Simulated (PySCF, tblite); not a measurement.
# C7H14FNSi: geometry, infrared bands and NMR shifts

What infrared bands and NMR shifts should C7H14FNSi (`C=CC[C@@H]1CC[C@@H]1N[SiH2]F`) show?

The runs use tblite 0.8.0 and PySCF 2.14.0, with density-fitted response routines of our own; the level of theory stands in each step. All values are computed, except where a source is named. Atoms count from 0, in the outputs and in this text.

## Step 1: The molecule as given

24 atoms, charge 0, multiplicity 1; geometry from: force field or distance geometry start.

Bonds of the start (Å): C0–C1 1.33, C1–C2 1.48, C2–C3 1.49, C3–C4 1.50, C4–C5 1.49, C5–C6 1.51, C6–N7 1.42, N7–Si8 1.76, Si8–F9 1.70, C6–C3 1.48, C0–H10 1.09, C0–H11 1.07, C1–H12 1.07, C2–H13 1.11, C2–H14 1.10, C3–H15 1.15, C4–H16 1.10, C4–H17 1.12, C5–H18 1.10, C5–H19 1.11, C6–H20 1.13, N7–H21 1.04, Si8–H22 1.49, Si8–H23 1.46.

## Step 2: Geometry optimisation with GFN2-xTB

What the job is given:

```
{"job": {"kind": "relax", "xc": "GFN2-xTB", "basis": "xTB"}, "charge": 0, "multiplicity": 1}
C      3.373900     0.462300     0.098400
C      2.289000    -0.174500    -0.344900
C      0.942600     0.443600    -0.250100
C      0.110800    -0.462800     0.596900
C      0.034200    -1.834600     0.000200
C     -1.448800    -1.816500     0.138200
C     -1.366800    -0.358100     0.530400
N     -1.960500     0.473000    -0.462200
Si    -1.593500     2.193600    -0.358500
F     -3.048600     3.074600    -0.468400
H      4.318600    -0.069800    -0.000600
H      3.346500     1.443900     0.529500
H      2.341600    -1.159200    -0.748000
H      0.513500     0.484100    -1.276600
H      1.047200     1.477000     0.120200
H      0.479800    -0.544700     1.678600
H      0.524600    -2.598300     0.627800
H      0.428000    -1.852200    -1.045700
H     -2.014300    -1.931900    -0.800200
H     -1.847500    -2.490500     0.923600
H     -1.850700    -0.204700     1.537600
H     -3.000500     0.372300    -0.469700
H     -0.926600     2.561200     0.916700
H     -0.704100     2.531600    -1.465700
```

Command:

```bash
> OMP_NUM_THREADS=1 python probes_run.py task.json out
```

The driver reads the jobs from task.json and runs them one after another.

The log of the run:

```text
step      E/eV     max force
  0    -857.99615    3.036
  1    -858.36276    1.534
  2    -858.45728    1.197
  3    -858.54342    0.922
  4    -858.60384    0.561
  5    -858.64709    0.579
  6    -858.67706    0.453
  7    -858.70027    0.355
  8    -858.71569    0.294
  9    -858.72991    0.297
 10    -858.74132    0.333
 11    -858.75288    0.264
 12    -858.76392    0.260
 13    -858.77288    0.193
 14    -858.78037    0.197
 15    -858.78692    0.181
 16    -858.79280    0.204
 17    -858.79941    0.209
 18    -858.80680    0.211
 19    -858.81410    0.188
 20    -858.82028    0.154
 21    -858.82487    0.141
 22    -858.82823    0.136
 23    -858.83118    0.121
 24    -858.83404    0.121
 25    -858.83682    0.121
 26    -858.83949    0.109
 27    -858.84193    0.105
 28    -858.84401    0.078
 29    -858.84562    0.089
 30    -858.84684    0.073
 31    -858.84791    0.067
 32    -858.84892    0.063
 33    -858.84976    0.062
 34    -858.85034    0.048
 35    -858.85070    0.042
 36    -858.85097    0.036
 37    -858.85123    0.031
 38    -858.85148    0.033
 39    -858.85178    0.038
 40    -858.85215    0.037
 41    -858.85257    0.043
 42    -858.85300    0.042
 43    -858.85342    0.046
 44    -858.85391    0.046
 45    -858.85453    0.049
 46    -858.85526    0.062
 47    -858.85599    0.062
 48    -858.85669    0.058
 49    -858.85747    0.062
 50    -858.85841    0.076
 51    -858.85937    0.072
 52    -858.86020    0.055
 53    -858.86090    0.050
 54    -858.86161    0.058
 55    -858.86242    0.070
 56    -858.86326    0.071
 57    -858.86402    0.073
 58    -858.86440    0.121
 59    -858.86515    0.078
 60    -858.86577    0.052
 61    -858.86677    0.046
 62    -858.86738    0.046
 63    -858.86821    0.062
 64    -858.86905    0.069
 65    -858.87028    0.108
 66    -858.87209    0.128
 67    -858.87282    0.382
 68    -858.87588    0.107
 69    -858.87772    0.104
 70    -858.88044    0.130
 71    -858.88409    0.251
 72    -858.88960    0.221
 73    -858.89340    0.459
 74    -858.89963    0.258
 75    -858.90515    0.139
 76    -858.91095    0.376
 77    -858.91789    0.264
 78    -858.92584    0.344
 79    -858.93623    0.249
 80    -858.94119    0.271
 81    -858.94508    0.478
 82    -858.95256    0.202
 83    -858.95746    0.175
 84    -858.96119    0.147
 85    -858.96385    0.101
 86    -858.96629    0.099
 87    -858.96875    0.094
 88    -858.97042    0.090
 89    -858.97171    0.079
 90    -858.97279    0.059
 91    -858.97361    0.045
 92    -858.97421    0.043
 93    -858.97475    0.043
 94    -858.97534    0.043
 95    -858.97600    0.044
 96    -858.97670    0.049
 97    -858.97755    0.055
 98    -858.97866    0.067
 99    -858.98012    0.091
100    -858.98189    0.096
101    -858.98388    0.103
102    -858.98569    0.101
103    -858.98730    0.081
104    -858.98859    0.076
105    -858.99006    0.077
106    -858.99140    0.071
107    -858.99249    0.071
108    -858.99361    0.086
109    -858.99461    0.088
110    -858.99555    0.072
111    -858.99642    0.076
112    -858.99725    0.063
113    -858.99792    0.087
114    -858.99856    0.053
115    -858.99909    0.052
116    -858.99962    0.048
117    -859.00015    0.043
118    -859.00072    0.047
119    -859.00122    0.038
120    -859.00164    0.040
121    -859.00190    0.027
122    -859.00207    0.025
123    -859.00223    0.025
124    -859.00240    0.028
125    -859.00256    0.028
126    -859.00270    0.029
127    -859.00285    0.037
128    -859.00304    0.034
129    -859.00330    0.038
130    -859.00361    0.038
131    -859.00395    0.045
132    -859.00435    0.044
133    -859.00483    0.047
134    -859.00534    0.052
135    -859.00582    0.045
136    -859.00622    0.059
137    -859.00652    0.054
138    -859.00683    0.039
139    -859.00716    0.045
140    -859.00740    0.048
141    -859.00777    0.044
142    -859.00814    0.040
143    -859.00854    0.041
144    -859.00893    0.053
145    -859.00932    0.059
146    -859.00968    0.040
147    -859.00998    0.033
148    -859.01021    0.033
149    -859.01046    0.045
150    -859.01078    0.053
151    -859.01112    0.047
152    -859.01137    0.033
153    -859.01152    0.038
154    -859.01164    0.021
155    -859.01175    0.015
156    -859.01180    0.011
157    -859.01183    0.009
```

Step by step: (not every step is listed)

| step | energy from step 0 (eV) | largest force (eV/Å) |
| --- | --- | --- |
| 0 | 0.0000 | 3.0356 |
| 1 | -0.3666 | 1.5342 |
| 2 | -0.4611 | 1.1975 |
| 3 | -0.5473 | 0.9221 |
| 4 | -0.6077 | 0.5613 |
| 5 | -0.6509 | 0.5795 |
| 6 | -0.6809 | 0.4526 |
| 7 | -0.7041 | 0.3554 |
| 8 | -0.7195 | 0.2939 |
| 22 | -0.8321 | 0.1357 |
| 36 | -0.8548 | 0.0362 |
| 50 | -0.8623 | 0.0756 |
| 64 | -0.8729 | 0.0687 |
| 78 | -0.9297 | 0.3436 |
| 92 | -0.9781 | 0.0434 |
| 106 | -0.9953 | 0.0712 |
| 120 | -1.0055 | 0.0404 |
| 134 | -1.0092 | 0.0520 |
| 148 | -1.0141 | 0.0328 |
| 152 | -1.0152 | 0.0334 |
| 153 | -1.0154 | 0.0384 |
| 154 | -1.0155 | 0.0213 |
| 155 | -1.0156 | 0.0152 |
| 156 | -1.0157 | 0.0114 |
| 157 | -1.0157 | 0.0095 |

Close pairs (by a distance rule), those that changed most:

```
  bond  before (Å)  after (Å)  change (Å)
Si8–F9       1.705      1.609      -0.096
 C3–C6       1.483      1.560      +0.077
N7–Si8       1.762      1.707      -0.055
C3–H15       1.146      1.092      -0.054
 C4–C5       1.490      1.536      +0.046
 C3–C4       1.498      1.540      +0.042
C6–H20       1.128      1.091      -0.036
N7–H21       1.045      1.010      -0.035
```

The final coordinates are the input of the step that follows.

## Step 3: Vibrational analysis with GFN2-xTB

What the job is given:

```
{"job": {"kind": "ir", "xc": "GFN2-xTB", "basis": "xTB"}, "charge": 0, "multiplicity": 1}
C      3.562352     0.442418    -0.143346
C      2.510212    -0.275856    -0.487129
C      1.099514     0.220943    -0.454153
C      0.259915    -0.599734     0.519918
C     -0.134875    -2.019315     0.072561
C     -1.612898    -1.701246     0.343086
C     -1.250887    -0.232504     0.643960
N     -1.783084     0.713749    -0.286907
Si    -2.052721     2.371149     0.021336
F     -2.659135     2.896715    -1.373230
H      4.563040     0.045698    -0.173879
H      3.466398     1.466549     0.179561
H      2.630424    -1.303200    -0.805968
H      0.670203     0.146784    -1.457140
H      1.081601     1.269977    -0.152380
H      0.747770    -0.594572     1.496706
H      0.282834    -2.827212     0.669097
H      0.079340    -2.213626    -0.976760
H     -2.279658    -1.826428    -0.507792
H     -2.031734    -2.230189     1.195561
H     -1.528342     0.104871     1.644233
H     -1.667351     0.421347    -1.246261
H     -3.081902     2.526540     1.038260
H     -0.882751     3.216904     0.248220
```

The log of the run:

```text
mode    cm-1     km/mol
  1     -23.8      0.11
  2      43.6      2.84
  3      52.8      1.21
  4      67.8      0.26
  5      75.8      0.08
  6     133.1      3.73
  7     175.1      1.46
  8     242.5      4.71
  9     266.9      5.19
 10     356.4     11.00
 11     362.4      2.65
 12     410.5     53.72
 13     448.2     45.22
 14     522.5      5.95
 15     541.9    170.90
 16     575.2     16.34
 17     620.4      2.84
 18     733.4    104.56
 19     760.4     15.52
 20     782.4      3.05
 21     810.6    165.68
 22     820.1    274.49
 23     846.3     88.14
 24     888.0     14.26
 25     896.0     23.23
 26     907.7      2.56
 27     958.8      7.06
 28     993.1     12.92
 29    1012.3     31.13
 30    1021.8      8.73
 31    1038.2     12.46
 32    1048.7      6.15
 33    1067.3      5.14
 34    1140.4      4.61
 35    1158.8      4.92
 36    1167.6     25.33
 37    1185.7      3.26
 38    1210.7     11.66
 39    1226.6     41.80
 40    1240.0     56.07
 41    1249.3      0.62
 42    1254.3      2.20
 43    1260.3      6.31
 44    1277.6      1.84
 45    1301.6      0.75
 46    1335.3      6.26
 47    1392.0    157.15
 48    1417.0      2.41
 49    1467.8      0.70
 50    1473.1      1.87
 51    1489.1      0.69
 52    1719.7     17.97
 53    2249.9    349.51
 54    2320.4    198.45
 55    2950.2     14.04
 56    2954.2     21.08
 57    2966.3     78.83
 58    2985.1     31.98
 59    2998.3      4.50
 60    3014.1     66.79
 61    3016.5     39.37
 62    3024.7     63.28
 63    3056.6     40.56
 64    3096.2     25.19
 65    3122.5     59.49
 66    3441.3      4.80
```

The strongest bands and the atoms that carry them (share of the mass-weighted mode):

```
cm⁻¹  km/mol                                 atoms
 542   170.9          H22 39 %, H23 28 %, Si8 12 %
 733   104.6                    H23 50 %, H22 32 %
 811   165.7                    H22 39 %, H23 35 %
 820   274.5                     F9 40 %, Si8 37 %
 846    88.1                     Si8 16 %, N7 14 %
1392   157.2  H20 33 %, H21 28 %, N7 19 %, C6 18 %
2250   349.5                              H23 87 %
2320   198.4                              H22 88 %
```

## Step 4: NMR shieldings: PBE0/pcSseg-1

The job, as its differences from that of step 3:

```diff
@@ -1,2 +1,2 @@
-{"job": {"kind": "ir", "xc": "GFN2-xTB", "basis": "xTB"}, "charge": 0, "multiplicity": 1}
+{"job": {"kind": "nmr", "xc": "PBE0", "basis": "pcSseg-1"}, "charge": 0, "multiplicity": 1}
 C      3.562352     0.442418    -0.143346
```

Level: GIAO PBE0/pcSseg-1 NMR shielding, non-relativistic, gas phase.

The log of the run:

```text
coarse grid: 20056 points
cycle   1  E = -718.4406289911  dE =  1.203e+00  |g| = 7.039e-01  |ddm| = 4.438e+00
cycle   2  E = -718.3837848155  dE =  5.684e-02  |g| = 9.454e-01  |ddm| = 1.303e+00
cycle   3  E = -718.5414375074  dE = -1.577e-01  |g| = 8.181e-02  |ddm| = 7.574e-01
cycle   4  E = -718.5425187363  dE = -1.081e-03  |g| = 3.189e-02  |ddm| = 8.653e-02
cycle   5  E = -718.5427258272  dE = -2.071e-04  |g| = 6.962e-03  |ddm| = 2.902e-02
cycle   6  E = -718.5427341714  dE = -8.344e-06  |g| = 2.959e-03  |ddm| = 9.076e-03
final grid: 188192 points
cycle   7  E = -718.6081211026  dE = -6.663e-05  |g| = 1.121e-02  |ddm| = 5.041e-02
cycle   8  E = -718.6081003273  dE =  2.078e-05  |g| = 1.484e-02  |ddm| = 2.475e-02
cycle   9  E = -718.6081513111  dE = -5.098e-05  |g| = 1.295e-03  |ddm| = 1.457e-02
cycle  10  E = -718.6081516763  dE = -3.652e-07  |g| = 3.078e-04  |ddm| = 1.371e-03
cycle  11  E = -718.6081516945  dE = -1.825e-08  |g| = 1.202e-04  |ddm| = 3.949e-04
cycle  12  E = -718.6081516977  dE = -3.196e-09  |g| = 3.689e-05  |ddm| = 1.329e-04
cycle  13  E = -718.6081516980  dE = -3.154e-10  |g| = 1.036e-05  |ddm| = 3.524e-05
converged SCF energy = -718.6081516980

GIAO shielding tensors (ppm)
atom      isotropic    diamagn.    paramagn.     s11        s22        s33       span
  0 C       65.768     252.605    -186.838    -46.130     86.516    156.916    203.046
  1 C       41.682     255.930    -214.248    -86.335     45.973    165.408    251.743
  2 C      144.299     246.894    -102.595    133.969    146.104    152.825     18.857
  3 C      143.486     250.517    -107.031    122.256    146.838    161.363     39.107
  4 C      163.017     251.417     -88.400    145.330    159.940    183.780     38.450
  5 C      155.242     252.447     -97.205    128.775    154.102    182.848     54.073
  6 C      139.546     245.150    -105.604    113.009    144.670    160.959     47.950
  7 N      220.268     325.215    -104.947    169.064    238.416    253.324     84.260
  8 Si     365.554     878.089    -512.535    329.115    365.370    402.176     73.061
  9 F      379.329     465.983     -86.654    329.229    382.369    426.387     97.158
 10 H       26.446      27.502      -1.056     23.362     25.228     30.748      7.386
 11 H       26.300      31.744      -5.443     22.832     25.368     30.701      7.869
 12 H       25.541      31.084      -5.543     22.570     23.883     30.170      7.599
 13 H       29.601      33.398      -3.797     25.905     30.554     32.345      6.440
 14 H       29.663      34.783      -5.120     25.016     30.056     33.918      8.902
 15 H       29.458      35.154      -5.696     26.693     29.249     32.432      5.739
 16 H       29.587      31.258      -1.671     25.862     27.300     35.599      9.738
 17 H       30.082      32.370      -2.288     27.011     28.417     34.819      7.808
 18 H       30.070      30.979      -0.909     26.755     28.053     35.402      8.647
 19 H       28.982      30.699      -1.717     25.629     26.720     34.597      8.968
 20 H       28.448      33.280      -4.833     23.602     29.248     32.493      8.891
 21 H       30.981      35.473      -4.492     23.725     31.307     37.911     14.186
 22 H       26.618      28.809      -2.192     23.065     24.511     32.278      9.213
 23 H       26.321      30.431      -4.110     22.281     25.556     31.126      8.845
```

Wall time 1.9 min (1 thread of Arm Neoverse N1, shared host); peak memory 1.2 GiB.

Shifts follow as δ = σ(reference) − σ, with reference shieldings (ppm) from runs at the same level and on the same kind of geometry: ¹H TMS 31.72, ¹³C TMS 186.9, ²⁹Si TMS 349.2, ¹⁹F CFCl3 170.9, ¹⁵N NH3 267.7. The references are single molecules in the gas phase, so shifts against H2O, NH3, PH3, H3PO4 or CFCl3 are not on the usual liquid scales and can be off by tens of ppm.

```
atoms                             environment  σ (ppm)  δ (ppm)  δ scaled to CDCl3
   C1                               alkene CH     41.7    145.2              139.8
   C0                    terminal =CH2 carbon     65.8    121.2              116.3
   C6                      sp3 CH bonded to N    139.5     47.4               44.3
   C3                        sp3 CH in a ring    143.5     43.4               40.5
   C2                         allylic sp3 CH2    144.3     42.6               39.7
   C5                       sp3 CH2 in a ring    155.2     31.7               29.0
   C4                       sp3 CH2 in a ring    163.0     23.9               21.4
  H12                hydrogen on an alkene CH    25.54     6.18               5.93
  H11      hydrogen on a terminal =CH2 carbon    26.30     5.42               5.21
  H23    hydrogen on a silicon bonded to F, N    26.32     5.40                  –
  H10      hydrogen on a terminal =CH2 carbon    26.45     5.27               5.07
  H22    hydrogen on a silicon bonded to F, N    26.62     5.10                  –
  H20       hydrogen on an sp3 CH bonded to N    28.45     3.27               3.19
  H19        hydrogen on an sp3 CH2 in a ring    28.98     2.73               2.68
  H15         hydrogen on an sp3 CH in a ring    29.46     2.26               2.23
  H16        hydrogen on an sp3 CH2 in a ring    29.59     2.13               2.11
  H13          hydrogen on an allylic sp3 CH2    29.60     2.12               2.10
  H14          hydrogen on an allylic sp3 CH2    29.66     2.05               2.04
  H18        hydrogen on an sp3 CH2 in a ring    30.07     1.65               1.66
  H17        hydrogen on an sp3 CH2 in a ring    30.08     1.63               1.65
  H21  hydrogen on a nitrogen bonded to C, Si    30.98     0.74                  –
   N7             nitrogen bonded to C, Si, H    220.3     47.5                  –
  Si8             silicon bonded to F, N, 2 H    365.6    -16.4                  –
   F9                   fluorine bonded to Si    379.3   -208.4                  –
```

The scaled column applies a straight-line fit of computed shieldings to shifts measured in CDCl3, and one for carbons that bear F (root-mean-square error 0.16 ppm for H, 1.9 ppm for C).

The run also stored atomic charges by several schemes (e):

```
atoms  Mulliken    IAO  Hirshfeld  ESP fit
   C0     -0.14  -0.33      -0.11    -0.50
   C1     -0.23  -0.13      -0.04    -0.05
   C2     -0.10  -0.26      -0.07    -0.23
   C3     -0.31  -0.13      -0.03     0.14
   C4     -0.15  -0.28      -0.08    -0.17
   C5     -0.12  -0.28      -0.08    -0.19
   C6     -0.02   0.00       0.02     0.25
   N7     -0.62  -0.69      -0.24    -0.83
  Si8      0.98   1.21       0.45     0.75
   F9     -0.44  -0.54      -0.21    -0.32
```

Mayer bond orders: C0–C1 2.00, C1–C2 1.04, C2–C3 0.99, C3–C4 1.02, C4–C5 1.07, C5–C6 1.02, C6–N7 0.97, N7–Si8 1.02, Si8–F9 0.91, C6–C3 0.94.

Ring of atoms C3, C4, C5, C6: NICS(0) 0.5, NICS(1) -0.3, NICS(1)zz 4.3 ppm (means of both faces).

## Step 5: Summary of results

```
                                 quantity                                                                                   value
strongest single infrared mode (GFN2-xTB)                                                                   2250 cm⁻¹, 350 km/mol
             zero-point energy (GFN2-xTB)                                                                          122.4 kcal/mol
   ¹³C shifts against TMS (PBE0/pcSseg-1)                                          145.2, 121.2, 47.4, 43.4, 42.6, 31.7, 23.9 ppm
    ¹H shifts against TMS (PBE0/pcSseg-1)  6.18, 5.42, 5.40, 5.27, 5.10, 3.27, 2.73, 2.26, 2.13, 2.12, 2.05, 1.65, 1.63, 0.74 ppm
   ¹⁵N shifts against NH3 (PBE0/pcSseg-1)                                                                                47.5 ppm
  ²⁹Si shifts against TMS (PBE0/pcSseg-1)                                                                               -16.4 ppm
 ¹⁹F shifts against CFCl3 (PBE0/pcSseg-1)                                                                              -208.4 ppm
```

**Reading.** Relaxing lowered the energy by 1.016 eV in 157 steps; the close pair that moved most is Si8–F9, from 1.705 to 1.609 Å. The lowest mode is imaginary (24i cm⁻¹), so the xTB geometry is not a minimum. The strongest single mode, at 2250 cm⁻¹, moves mainly H23. Unscaled tight-binding wavenumbers are off by several per cent, some by more. Its intensities can rank the bands wrongly. C1 (alkene CH) lies farthest downfield among carbon, at 145.2 ppm; as expected for a trigonal carbon in a double bond. The most deshielded hydrogen is H12 (hydrogen on an alkene CH), at 6.18 ppm: a vinylic proton, deshielded by the sp2 carbon and the C=C anisotropy. At PBE0/pcSseg-1: The widest tensor belongs to C1: span 252 ppm, with a paramagnetic part of -214 ppm.
